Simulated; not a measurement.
# PaS (CsCl type): response to moved atoms and strain

How does PaS (CsCl type) push back when it is distorted? Each run changes the relaxed cell in one way. The cell was built by placing the elements on the sites of a structure type; the runs don't test whether it is the stable form.

Method: DFT PBE with spin–orbit coupling, plane waves, PAW.

### 1 Starting point

The structure is cubic, space group Pm-3m (No. 221). Conventional cell: a = 3.402 Å, b = 3.402 Å, c = 3.402 Å, α = 90.00°, β = 90.00°, γ = 90.00°. Pa (site symmetry m-3m) is surrounded by 8 S at 2.95 Å. S (site symmetry m-3m) has 8 Pa at 2.95 Å as nearest neighbours.

Structure file:

```
CELL_PARAMETERS angstrom
3.40178 0.00000 0.00000
0.00000 3.40178 0.00000
0.00000 0.00000 3.40178
ATOMIC_POSITIONS crystal
Pa 0.00000 0.00000 0.00000
S 0.50000 0.50000 0.50000
```

An earlier run at PBE with spin–orbit coupling left this cell at 19.683 Å³/atom and 0.03 GPa (10×10×10 mesh).

The changes: atom 2 (S) moved 0.05 Å along z; strain e4 = -0.01, atoms carried along.

### 2 Atom 2 (S) moved 0.05 Å along z

input.yaml

```yaml
crystal:
  lattice:
    - [3.4017806106, 0.0, 0.0]
    - [0.0, 3.4017806106, 0.0]
    - [0.0, 0.0, 3.4017806106]
  atoms:
    - { symbol: Pa, position: [0.0, 0.0, 0.0], spin: 0.05, spin_axis: [0.0, 0.0, 1.0] }
    - { symbol: S, position: [0.5, 0.5, 0.5146981848] }
basis:
  ecutwfc: 420
  ecutrho_ratio: 4
kpoints:
  mp_grid: { grid: [10, 10, 10] }
hamiltonian:
  xc: pbe
scf:
  occupations: { method: gaussian, width: 0.05 }
  lower_state_search: "off"
output:
  forces: true
  stress: true
  eigenvalues: true
  populations: true
  hubbard: { sites: [{ species: Pa, l: f }] }
magnetization:
  noncollinear: true
  spin_orbit: true
checkpoint:
  read: start.run
  write: ck
  compress: false
  write_wavefunctions: false
  write_every: 100000
```

start.run holds the converged state of the cell before the atoms were moved.

Standard output, shortened:

```text
Warning: output.stress: scf.convergence.dr2_threshold = 1e-7 eV (the SCF's general default) is looser than the 2e-10 eV advised for a printed stress (1e-10 eV for each atom of the cell: 2). What an SCF threshold leaves in a stress goes as its square root, and in the free energy as the [...]
Warning: checkpoint.read: the run can stay near the saved state's solution: 1 site(s) moved relative to the saved geometry (max |Δs| = 1.470e-2 fractional); the SCF starts from the saved state under `checkpoint.density_extrapolation: transplant`, in force with no word given. A run without [...]
Warning: RAYON_NUM_THREADS=4 ignored (pool sized by the plan → 4); use --threads N
Pa: projections on atomic orbitals take those of the free atom [Xe 4f14 5d10] 5f2 6s2 6p6 6d1 7s2, of charge +0.00 (hamiltonian.pseudopotentials.projection_atoms); the dataset's partial waves leave at most 6.3e-5 of an orbital's norm unspanned inside its sphere
band count auto-derived: 38 (N_el = 19.0; filled up to band 19; 28 by the electrons, moments and atoms)
[...]
Pseudopotentials: kind: paw_fr
Pseudopotential: Pa, paw_fr, valence charge 13, recommended cutoff 420 eV (normal), Pa.paw#standard-fr
Pseudopotential: S, paw_fr, valence charge 6, recommended cutoff 420 eV (normal), S.paw#standard-fr
Functional definition: PBE
[...]
Crystal: 2 atoms, lattice volume = 39.366 Å³
Basis set: ecut = 420 eV, 751 PW (Γ), exchange–correlation on 48×48×48 points (8 copies of the dense FFT grid, shifted against one another)
Bands: 38, of which v1, the nominal top of the filled ones, is band 19 counted from 1 (18 counted from 0)
Symmetry: 4 space group operations + 4 with time reversal
Magnetic group: BNS 99.167 (UNI 827), of the structure as read, at distance tolerance 3.4e-5 Å
k-points: 150 of 1000 (time reversal used)
[...]
SCF iter   6: F=-14631.157381 eV  HF=-14631.157381 eV  |F-HF|=5.81e-8  |Δ(HF+E_count)|=   2.33e-8  Δρ=1.03e-5  dr2=6.68e-8  dr2_m=2.85e-12  ethr=5.26e-10  |M|=1.03e-5 ∫|m|=1.10e-5 μB  |m|>n=0.0e0 m-floor=0.0e0 τ_xc=9.0e-13 mc-row=0.0e0  ⟨swp⟩=5.0  Hψ=21662  notcnv=0
WARN: the starting moments were not kept: the SCF closed with an absolute magnetisation of 1.0e-5 μB, where they sum to 0.05 μB in size (1 site). That is at most 0.1 of that sum. Measured as dr2_m measures the in/out step, that magnetisation stands 3.1e-11 eV from none, at or under the [...]
SCF converged after 6 iterations
Magnetization: |M| = 0.0000 μB,  M = (-0.0000, +0.0000, -0.0000) μB
Absolute magnetization: 0.0000 μB (∫|m|, with the PAW one-centre terms)
  site 0: m = (-0.0000, +0.0000, -0.0000) μB, |m| = 0.0000 μB  (R = 1.20 Å)
  site 1: m = (-0.0000, +0.0000, +0.0000) μB, |m| = 0.0000 μB  (R = 1.20 Å)
Free energy (F): -14631.157381 eV
[...]
E sigma→0 (E₀):  -14631.154795 eV
Entropy (-TS):   -0.005173 eV (-2.587 meV/atom)
Fermi energy:    17.574020 eV
[...]
--- Forces (eV/Å), atoms counted from 1 ---
  atom   1  Pa     0.00000000    -0.00000000     0.19884631
  atom   2  S      0.00000000    -0.00000000    -0.19887977
[...]
--- Stress (GPa, compression-positive) ---
        0.117663       0.000000       0.000000
        0.000000       0.117663       0.000000
        0.000000       0.000000       0.119392
  P = ⅓ Tr σ = 0.1182 GPa (1.182 kbar)
--- Band table (eV; the first three rows and the last of 150) ---
[...]
--- Löwdin populations: 2 sites ---
  site symbol       q [e]
     0     Pa     13.2400
     1      S      5.6812
  spilling = 0.004151 (of n_electrons = 19.000000)
--- Occupation matrices: 1 shell (Löwdin-built; ε = 2.00e-2, provisional) ---
  Pa0 f_5F: site group C4v (4mm)
  Pa0 f_5F spinor Tr n = 1.7216  λ = 0.073 0.073 0.073 0.073 0.073 0.073 0.119 0.119 0.130 0.130 0.196 0.196 0.196 0.196  [6× z(x2-y2) 0.25 (T2u 0.75) E3/2(0.67) | 4× xyz 0.29 (T1u 0.50) E1/2(0.50) | 4× z3 0.28 (T1u 0.83) E1/2(0.50)]
  Tr n, λ and their labels are of the run-group-symmetrised matrices; stabiliser: 16 of 16 elements of G0×{1,Θ} (closed), max defect 5.2e-6 at τ = 4.2e-3
```

Wall time 19 s (4 threads of an x86-64 CPU, shared host); peak memory 0.86 GiB.

Read off: volume 19.683 Å³/atom, pressure 0.12 GPa, metallic, no moment left.

Forces on the atoms, as numbers:

```csv
atom,x (eV/Å),y (eV/Å),z (eV/Å)
Pa1,0.000,0.000,0.199
S2,0.000,0.000,-0.199
```

### 3 Strain e4 = -0.01, atoms carried along

input.yaml

```yaml
crystal:
  lattice:
    - [3.4017806106, 0.0, 0.0]
    - [0.0, 3.4017806106, -0.0170089031]
    - [0.0, -0.0170089031, 3.4017806106]
  atoms:
    - { symbol: Pa, position: [0.0, 0.0, 0.0], spin: 0.05, spin_axis: [0.0, 0.0, 1.0] }
    - { symbol: S, position: [0.5, 0.5, 0.5] }
basis:
  ecutwfc: 420
  ecutrho_ratio: 4
kpoints:
  mp_grid: { grid: [10, 10, 10] }
hamiltonian:
  xc: pbe
scf:
  occupations: { method: gaussian, width: 0.05 }
output:
  forces: true
  stress: true
  eigenvalues: true
  populations: true
  hubbard: { sites: [{ species: Pa, l: f }] }
magnetization:
  noncollinear: true
  spin_orbit: true
```

Standard output, shortened:

```text
Warning: output.stress: scf.convergence.dr2_threshold = 1e-7 eV (the SCF's general default) is looser than the 2e-10 eV advised for a printed stress (1e-10 eV for each atom of the cell: 2). What an SCF threshold leaves in a stress goes as its square root, and in the free energy as the [...]
Warning: RAYON_NUM_THREADS=4 ignored (pool sized by the plan → 4); use --threads N
Pa: projections on atomic orbitals take those of the free atom [Xe 4f14 5d10] 5f2 6s2 6p6 6d1 7s2, of charge +0.00 (hamiltonian.pseudopotentials.projection_atoms); the dataset's partial waves leave at most 6.3e-5 of an orbital's norm unspanned inside its sphere
band count auto-derived: 38, from the close of a first SCF at 28 (N_el = 19.0; filled up to band 19; 28 by the electrons, moments and atoms)
[...]
[... 4 set-up lines as earlier in the session ...]
[...]
Crystal: 2 atoms, lattice volume = 39.365 Å³
Basis set: ecut = 420 eV, 749 PW (Γ), exchange–correlation on 48×48×48 points (8 copies of the dense FFT grid, shifted against one another)
[...]
WARN, of that result alone: this state was not checked for a lower one beside it: the run's test of it (scf.lower_state_search) could not run behind this SCF: none is made under non-collinear spin (noncollinear)
WARN: the starting moments were not kept: the SCF closed with an absolute magnetisation of 2.8e-5 μB, where they sum to 0.05 μB in size (1 site). That is at most 0.1 of that sum. Measured as dr2_m measures the in/out step, that magnetisation stands 2.0e-10 eV from none, at or under the [...]
Absolute magnetization: 0.0000 μB (∫|m|, with the PAW one-centre terms)
  site 0: m = (+0.0000, +0.0000, +0.0000) μB, |m| = 0.0000 μB  (R = 1.21 Å)
  site 1: m = (-0.0000, +0.0000, -0.0000) μB, |m| = 0.0000 μB  (R = 1.21 Å)
Free energy (F): -14631.162159 eV
[...]
E sigma→0 (E₀):  -14631.159537 eV
Entropy (-TS):   -0.005243 eV (-2.622 meV/atom)
Fermi energy:    17.575344 eV
[...]
--- Forces (eV/Å), atoms counted from 1 ---
  atom   1  Pa     0.00000000     0.00000000     0.00000000
  atom   2  S      0.00000000     0.00000000     0.00000000
[...]
--- Stress (GPa, compression-positive) ---
        0.049320      -0.000000      -0.000000
       -0.000000       0.026561       0.144699
       -0.000000       0.144698       0.026786
  P = ⅓ Tr σ = 0.0342 GPa (0.342 kbar)
--- Band table (eV; the first three rows and the last of 312) ---
[...]
--- Löwdin populations: 2 sites ---
  site symbol       q [e]
     0     Pa     13.2393
     1      S      5.6820
  spilling = 0.004140 (of n_electrons = 19.000000)
--- Occupation matrices: 1 shell (Löwdin-built; ε = 2.00e-2, provisional) ---
  Pa0 f_5F: site group D2h (mmm)
  Pa0 f_5F spinor Tr n = 1.7218  λ = 0.072 0.072 0.073 0.073 0.073 0.073 0.119 0.119 0.130 0.130 0.196 0.196 0.197 0.197  [6× z(x2-y2) 0.25 (T2u 0.75) E1/2u(1.00) | 4× xyz 0.29 (T1u 0.50) E1/2u(1.00) | 4× z3 0.28 (T1u 0.83) E1/2u(1.00)]
  Tr n, λ and their labels are of the run-group-symmetrised matrices; stabiliser: 16 of 16 elements of G0×{1,Θ} (closed), max defect 1.3e-5 at τ = 4.2e-3
```

Run time: 87 s. Hardware: 4 threads of an x86-64 CPU, shared host; peak memory 1.2 GiB.

In short: volume 19.682 Å³/atom, pressure 0.03 GPa, a metal on this mesh, no moment left.

### 4 The distortions side by side

| change | change of free energy (meV/atom) | largest force (eV/Å) | largest change of stress (GPa) |
| --- | --- | --- | --- |
| atom 2 (S) moved 0.05 Å along z | 2.48 | 0.199 | 0.09 |
| strain e4 = -0.01, atoms carried along | 0.09 | 0.000 | 0.14 |

Moving atom 2 by 0.05 Å meets a restoring force of 0.199 eV/Å along the move, a force constant of about 4.0 eV/Å². Not one of these changes lowers the energy. The starting moments of this run died out; other starts can end magnetic.
